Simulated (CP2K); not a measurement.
# C2H6FGa (SMILES C[CH](F)[GaH2]), step by step, part 2 of 2

CP2K 2026.2. The steps go on from the part before.

## 3. Molecular dynamics at GFN1-xTB (NVT dynamics, thermostat CSVR) (run 2)

Contents of mol.inp:

```
&global
  project mol
  run_type MD
  print_level LOW
  seed 1617
&end
&force_eval
  method Quickstep
  &dft
    ! Quickstep
    &qs
      method XTB
      eps_default 1.0E-10
      &xtb
        gfn_type 1
        check_atomic_charges F
      &end
    &end
    ! no periodic images
    &poisson
      periodic NONE
      poisson_solver ANALYTIC
    &end
    &scf
      scf_guess ATOMIC
      eps_scf 1.0E-07
      max_scf 80
      added_mos 8
      &diagonalization
        algorithm STANDARD
      &end
      &mixing
        method DIRECT_P_MIXING
        alpha 0.4
      &end
      &smear ON
        method FERMI_DIRAC
        electronic_temperature [K] 300
      &end
    &end
    ! extra output
    &print
      &moments
        periodic F
        reference COM
        max_moment 1
      &end
      &mulliken OFF
      &end
      &hirshfeld OFF
      &end
    &end
  &end
  ! structure
  &subsys
    &cell
      abc 14.7 15.4 16.8
      periodic NONE
    &end
    &coord
      UNIT bohr
      C     13.3778796    13.6760122    12.1918534
      C     13.2136170    13.3808502    15.0390055
      F     11.1936359    15.0336916    15.8625841
      Ga    15.2889142    15.2692498    17.6033091
      H     11.5419388    13.3264034    11.3155043
      H     14.0067370    15.5727530    11.6680592
      H     14.7325751    12.3064597    11.4505347
      H     12.4758207    11.4819533    15.4682833
      H     14.9483950    14.4920394    20.4119769
      H     16.3812667    17.8855775    16.8449185
    &end
    &topology
      &center_coordinates
      &end
    &end
  &end
&end
&motion
  &md
    ensemble NVT
    steps 30
    timestep 0.25
    temperature 100
    &thermostat
      type CSVR
      region GLOBAL
      &csvr
        timecon [fs] 50
      &end
    &end
  &end
  ! extra output
  &print
    &trajectory
      &each
        md 1
      &end
    &end
    &forces ON
      &each
        md 1
      &end
    &end
    &restart OFF
    &end
    &restart_history OFF
    &end
  &end
&end
```

On the command line:

```
$ OMP_NUM_THREADS=1 cp2k.psmp -i mol.inp -o mol.out
```

Output:

```text
CP2K| version string:                                       CP2K version 2026.2
 CP2K| Input file name                                                   mol.inp

 GLOBAL| Basis set file name                                           BASIS_SET
 GLOBAL| Potential file name                                           POTENTIAL
 GLOBAL| Coordinate file name                                      __STD_INPUT__
 GLOBAL| Method name                                                        CP2K
 GLOBAL| Project name                                                        mol
 GLOBAL| Run type                                                             MD
 GLOBAL| FFT library                                                       FFTW3
 GLOBAL| Diagonalization library                                       ScaLAPACK
 GLOBAL| Global print level                                                  LOW
 GLOBAL| Total number of message passing processes                             1
 GLOBAL| Number of threads for this process                                    1
 GLOBAL| CPU model name                                                  UNKNOWN

 GENERATE|  Preliminary Number of Bonds generated:                             0
 GENERATE|  Achieved consistency in connectivity generation.

 TOTAL NUMBERS AND MAXIMUM NUMBERS

  Total number of            - Atomic kinds:                                   4
                             - Atoms:                                         10
                             - Shell sets:                                    21
                             - Shells:                                        21
                             - Primitive Cartesian functions:                150
                             - Cartesian basis functions:                     34
                             - Spherical basis functions:                     33

  Maximum angular momentum of the orbital basis functions:                     2

 SCF PARAMETERS         Density guess:                                    ATOMIC
                        --------------------------------------------------------
                        max_scf:                                              80
                        max_scf_history:                                       0
                        max_diis:                                              4
                        --------------------------------------------------------
                        eps_scf:                                        1.00E-07
                        eps_scf_history:                                0.00E+00
                        eps_diis:                                       1.00E-01
                        eps_eigval:                                     1.00E-05
                        --------------------------------------------------------
                        level_shift [a.u.]:                             0.000000
                        added MOs                                         8    0
                        --------------------------------------------------------
                        Mixing method:                           DIRECT_P_MIXING
                        --------------------------------------------------------
                        Smear method:                                FERMI_DIRAC
                        Electronic temperature [K]:                        300.0
                        Electronic temperature [a.u.]:                  9.50E-04
                        Accuracy threshold:                             1.00E-10
                        --------------------------------------------------------
                        No outer SCF

 MD_PAR| Molecular dynamics protocol (MD input parameters)
 MD_PAR| Ensemble type                                                       NVT
 MD_PAR| Number of time steps                                                 30
 MD_PAR| Time step [fs]                                                 0.250000
 MD_PAR| Temperature [K]                                              100.000000
 MD_PAR| Temperature tolerance [K]                                      0.000000
 MD_PAR| Print MD information every                                    1 step(s)
 MD_PAR| File type   Print frequency [steps]                          File names
 MD_PAR| Coordinates          1                                    mol-pos-1.xyz
 MD_PAR| Velocities           1                                    mol-vel-1.xyz
 MD_PAR| Energies             1                                       mol-1.ener
 MD_PAR| Dump                20                                    mol-1.restart

 ROT| Rotational analysis information
 ROT| Principal axes and moments of inertia [a.u.]
 ROT|                           1                   2                   3
 ROT| Eigenvalues      3.54618933566E+05   1.18616433907E+06   1.40212267196E+06
 ROT|      x              0.540770618239      0.840920874133      0.020474908962
 ROT|      y              0.273012009716     -0.198484964065      0.941311936390
 ROT|      z              0.795632817951     -0.503443941753     -0.336916334588
 ROT| Number of rotovibrational vectors                                        6

 DOF| Calculation of degrees of freedom
 DOF| Number of atoms                                                         10
 DOF| Number of intramolecular constraints                                     0
 DOF| Number of intermolecular constraints                                     0
 DOF| Invariants (translations + rotations)                                    6
 DOF| Degrees of freedom                                                      24

[... 56 lines left out ...]
  Total energy (extrapolated to T->0):                        -13.90821327839454
[... 50 lines left out ...]
  DFTB3 3rd order energy:                                       0.00129644237749
[... 45 lines left out ...]
  Step     Update method      Time    Convergence         Total energy    Change
[... 26 lines left out ...]
 TB_DIPOLE| Dipole type                                             non-periodic
[... 55 lines left out ...]
  Dispersion energy:                                           -0.00245966427773
[... 57 lines left out ...]
  *** SCF run converged in    10 steps ***
[... 14 lines left out ...]
 TB_DIPOLE| Ref. Point [Bohr]      14.26804945      14.69110031      16.37181628
[... 56 lines left out ...]
  Electronic entropic energy:                                  -0.00000000000000
[... 57 lines left out ...]
  Core Hamiltonian energy:                                    -14.03204154299705
[... 13 lines left out ...]
 TB_DIPOLE| Moment [a.u.]           0.74274108      -0.39735695      -0.21989940
[... 56 lines left out ...]
  Fermi energy:                                                -0.23116710126146
[... 57 lines left out ...]
  Repulsive potential energy:                                   0.10770512668162
[... 13 lines left out ...]
 TB_DIPOLE| Moment [Debye]          1.89314229      -0.99690770      -0.55328440
[... 57 lines left out ...]
  Total energy:                                               -13.90717195768000
[... 56 lines left out ...]
  Electronic energy:                                            0.01907986239620
[... 13 lines left out ...]
 TB_DIPOLE| Derivative [a.u.]       0.00000023       0.00007094      -0.00001984
[... 57 lines left out ...]
  Total energy (extrapolated to T->0):                        -13.90696639204923
[... 56 lines left out ...]
  DFTB3 3rd order energy:                                       0.00135648549572
[... 45 lines left out ...]
  Step     Update method      Time    Convergence         Total energy    Change
[... 26 lines left out ...]
 TB_DIPOLE| Dipole type                                             non-periodic
[... 55 lines left out ...]
  Dispersion energy:                                           -0.00245912020760
[... 55 lines left out ...]
  *** SCF run converged in     8 steps ***
[... 14 lines left out ...]
 TB_DIPOLE| Ref. Point [Bohr]      14.26804945      14.69110031      16.37181628
[... 54 lines left out ...]
  Electronic entropic energy:                                  -0.00000000000000
[... 55 lines left out ...]
  Core Hamiltonian energy:                                    -14.02964333742277
[... 13 lines left out ...]
 TB_DIPOLE| Moment [a.u.]           0.75097649      -0.37275433      -0.20868177
[... 54 lines left out ...]
  Fermi energy:                                                -0.22959080571080
[... 55 lines left out ...]
  Repulsive potential energy:                                   0.10266627981270
[... 13 lines left out ...]
 TB_DIPOLE| Moment [Debye]          1.91006921      -0.93924581      -0.52589276
[... 55 lines left out ...]
  Total energy:                                               -13.90692643496224
[... 54 lines left out ...]
  Electronic energy:                                            0.01891315629281
[... 13 lines left out ...]
 TB_DIPOLE| Derivative [a.u.]      -0.00003629       0.00002156      -0.00001134
[... 55 lines left out ...]
  Total energy (extrapolated to T->0):                        -13.90687826738287
[... 54 lines left out ...]
  DFTB3 3rd order energy:                                       0.00137519023206
[... 45 lines left out ...]
  Step     Update method      Time    Convergence         Total energy    Change
[... 24 lines left out ...]
 TB_DIPOLE| Dipole type                                             non-periodic
[... 54 lines left out ...]
  Dispersion energy:                                           -0.00245494766091
[... 56 lines left out ...]
  *** SCF run converged in     9 steps ***
[... 14 lines left out ...]
 TB_DIPOLE| Ref. Point [Bohr]      14.26804945      14.69110031      16.37181628
[... 53 lines left out ...]
  Electronic entropic energy:                                  -0.00000000000000
[... 54 lines left out ...]
  Core Hamiltonian energy:                                    -14.01688759353510
[... 13 lines left out ...]
 TB_DIPOLE| Moment [a.u.]           0.74983833      -0.36195080      -0.20144055
[... 53 lines left out ...]
  Fermi energy:                                                -0.22976208349943
[... 1 line left out ...]
  Total energy:                                               -13.90634697427944
  Total energy (extrapolated to T->0):                        -13.90634697427944

 TB_DIPOLE| Dipole type                                             non-periodic
 TB_DIPOLE| Ref. Point [Bohr]      14.26804945      14.69110031      16.37181628
 TB_DIPOLE| Moment [a.u.]           0.74934223      -0.36188353      -0.20121849
 TB_DIPOLE| Moment [Debye]          1.90463778      -0.91981611      -0.51144634
 TB_DIPOLE| Derivative [a.u.]      -0.00004449       0.00000526       0.00001707

 ENERGY| Total FORCE_EVAL ( QS ) energy [hartree]            -13.906346974279442

 MD| ***************************************************************************
 MD| Step number                                                              29
 MD| Time [fs]                                                          7.250000
 MD| Conserved quantity [hartree]                            -0.139044093586E+02
 MD| ---------------------------------------------------------------------------
 MD|                                          Instantaneous             Averages
 MD| CPU time per MD step [s]                      0.031484             0.036421
 MD| Energy drift per atom [K]           0.118142952337E+00   0.762142043104E-01
 MD| Potential energy [hartree]         -0.139063469743E+02  -0.139070879292E+02
 MD| Kinetic energy [hartree]            0.158112764264E-02   0.232627276657E-02
 MD| Temperature [K]                              41.606669            61.214830
 MD| ***************************************************************************
 MD| Estimated peak process memory after this step [MiB]                     155

 --------------------------
 MD STEP:           30 / 30
 --------------------------

 Extrapolation method: ASPC

 Number of electrons:                                                         24
 Number of occupied orbitals:                                                 12
 Number of molecular orbitals:                                                20

 Number of orbital functions:                                                 33
 Number of independent orbital functions:                                     33

 SCF WAVEFUNCTION OPTIMIZATION

  Step     Update method      Time    Convergence         Total energy    Change
  ------------------------------------------------------------------------------
     1 P_Mix/Diag. 0.40E+00    0.0     0.00038992       -13.9062943644 -1.39E+01
     2 P_Mix/Diag. 0.40E+00    0.0     0.00016839       -13.9062946012 -2.37E-07
     3 DIIS/Diag.  0.18E-04    0.0     0.00010194       -13.9062947421 -1.41E-07
     4 DIIS/Diag.  0.14E-04    0.0     0.00004362       -13.9062949529 -2.11E-07
     5 DIIS/Diag.  0.30E-04    0.0     0.00003704       -13.9062949525  4.12E-10
     6 DIIS/Diag.  0.74E-05    0.0     0.00000724       -13.9062949530 -4.88E-10
     7 DIIS/Diag.  0.14E-06    0.0     0.00000008       -13.9062949530 -3.70E-11

  *** SCF run converged in     7 steps ***

  Core Hamiltonian energy:                                    -14.01544979751344
  Repulsive potential energy:                                   0.09135715483660
  Electronic energy:                                            0.01888750399519
  DFTB3 3rd order energy:                                       0.00136364772161
  Dispersion energy:                                           -0.00245346203696
  Correction for halogen bonding:                               0.00000000000000
  Electronic entropic energy:                                  -0.00000000000000
  Fermi energy:                                                -0.22983937678247

  Total energy:                                               -13.90629495299701
  Total energy (extrapolated to T->0):                        -13.90629495299701

 TB_DIPOLE| Dipole type                                             non-periodic
 TB_DIPOLE| Ref. Point [Bohr]      14.26804945      14.69110031      16.37181628
 TB_DIPOLE| Moment [a.u.]           0.74879874      -0.36196931      -0.20108598
 TB_DIPOLE| Moment [Debye]          1.90325637      -0.92003414      -0.51110952
 TB_DIPOLE| Derivative [a.u.]      -0.00004449       0.00000466       0.00002146

 ENERGY| Total FORCE_EVAL ( QS ) energy [hartree]            -13.906294952997028

 MD| ***************************************************************************
 MD| Step number                                                              30
 MD| Time [fs]                                                          7.500000
 MD| Conserved quantity [hartree]                            -0.139044090673E+02
 MD| ---------------------------------------------------------------------------
 MD|                                          Instantaneous             Averages
 MD| CPU time per MD step [s]                      0.030831             0.036234
 MD| Energy drift per atom [K]           0.127342769272E+00   0.779184898091E-01
 MD| Potential energy [hartree]         -0.139062949530E+02  -0.139070614967E+02
 MD| Kinetic energy [hartree]            0.142566235347E-02   0.229625241946E-02
 MD| Temperature [K]                              37.515669            60.424858
 MD| ***************************************************************************
 MD| Estimated peak process memory after this step [MiB]                     155

 MEMORY| Estimated peak process memory [MiB]                                 155

 -------------------------------------------------------------------------------
 -                                                                             -
 -                                T I M I N G                                  -
 -                                                                             -
 -------------------------------------------------------------------------------
 SUBROUTINE                       CALLS  ASD         SELF TIME        TOTAL TIME
                                MAXIMUM       AVERAGE  MAXIMUM  AVERAGE  MAXIMUM
 CP2K                                 1  1.0    0.006    0.006    1.209    1.209
 qs_mol_dyn_low                       1  2.0    0.005    0.005    1.094    1.094
 qs_forces                           31  4.0    0.003    0.003    0.979    0.979
 velocity_verlet                     30  3.0    0.005    0.005    0.946    0.946
 qs_energies                         31  5.0    0.002    0.002    0.892    0.892
 scf_env_do_scf                      31  6.0    0.001    0.001    0.629    0.629
 scf_env_do_scf_inner_loop          278  6.9    0.022    0.022    0.627    0.627
 qs_scf_new_mos                     278  7.9    0.004    0.004    0.503    0.503
 cp_dbcsr_plus_fm_fm_t              340  9.8    0.005    0.005    0.306    0.306
 dbcsr_multiply_generic             480 11.0    0.018    0.018    0.286    0.286
 calculate_dm_sparse                309  9.0    0.002    0.002    0.281    0.281
 init_scf_run                        31  6.0    0.001    0.001    0.152    0.152
 scf_env_initial_rho_setup           31  7.0    0.001    0.001    0.144    0.144
 wfi_extrapolate                     31  8.0    0.002    0.002    0.141    0.141
 make_m2s                           960 12.0    0.009    0.009    0.137    0.137
 -------------------------------------------------------------------------------

 -------------------------------------------------------------------------------
```

Wall time 1.6 s (1 thread of Arm Neoverse N1, shared host); peak memory 0.15 GiB.

Steps, from the record of the run:

```csv
step,potential energy change (eV),largest force (eV/Å),temperature (K)
0,0.0000,0.0119,100
2,0.0022,0.2283,91
4,0.0080,0.4378,81
6,0.0161,0.6143,75
8,0.0245,0.7390,72
10,0.0315,0.7989,60
12,0.0357,0.7879,58
14,0.0371,0.8002,53
16,0.0366,0.8179,48
18,0.0354,0.8268,57
20,0.0350,0.8365,53
22,0.0363,0.8515,55
24,0.0396,0.8725,53
26,0.0441,0.8944,51
28,0.0489,0.9117,45
30,0.0522,0.9168,38
```

## 4. Summary of results

This closing draws on all 2 parts.

```
                                                  quantity         value
                  run 1, GFN1-xTB: total energy at the end  -13.90821 Eh
run 1, GFN1-xTB: dipole moment (from atomic charges alone)        2.22 D
                        run 1, GFN1-xTB: dispersion energy  -6.46 kJ/mol
       run 2, GFN1-xTB: potential energy of the last frame  -13.90629 Eh
```

**Reading.** The dipole (run 1, GFN1-xTB) comes from point charges on the atoms alone, without atomic dipoles, so it is partial. The optimisation (run 1, GFN1-xTB) took 28 steps and changed the energy by -0.075 eV. The run spans only 8 fs, so it is not equilibrated: the temperature averages 50 K over its second half, against 100 K at the start, as kinetic energy flows into the vibrations of a start near a minimum.
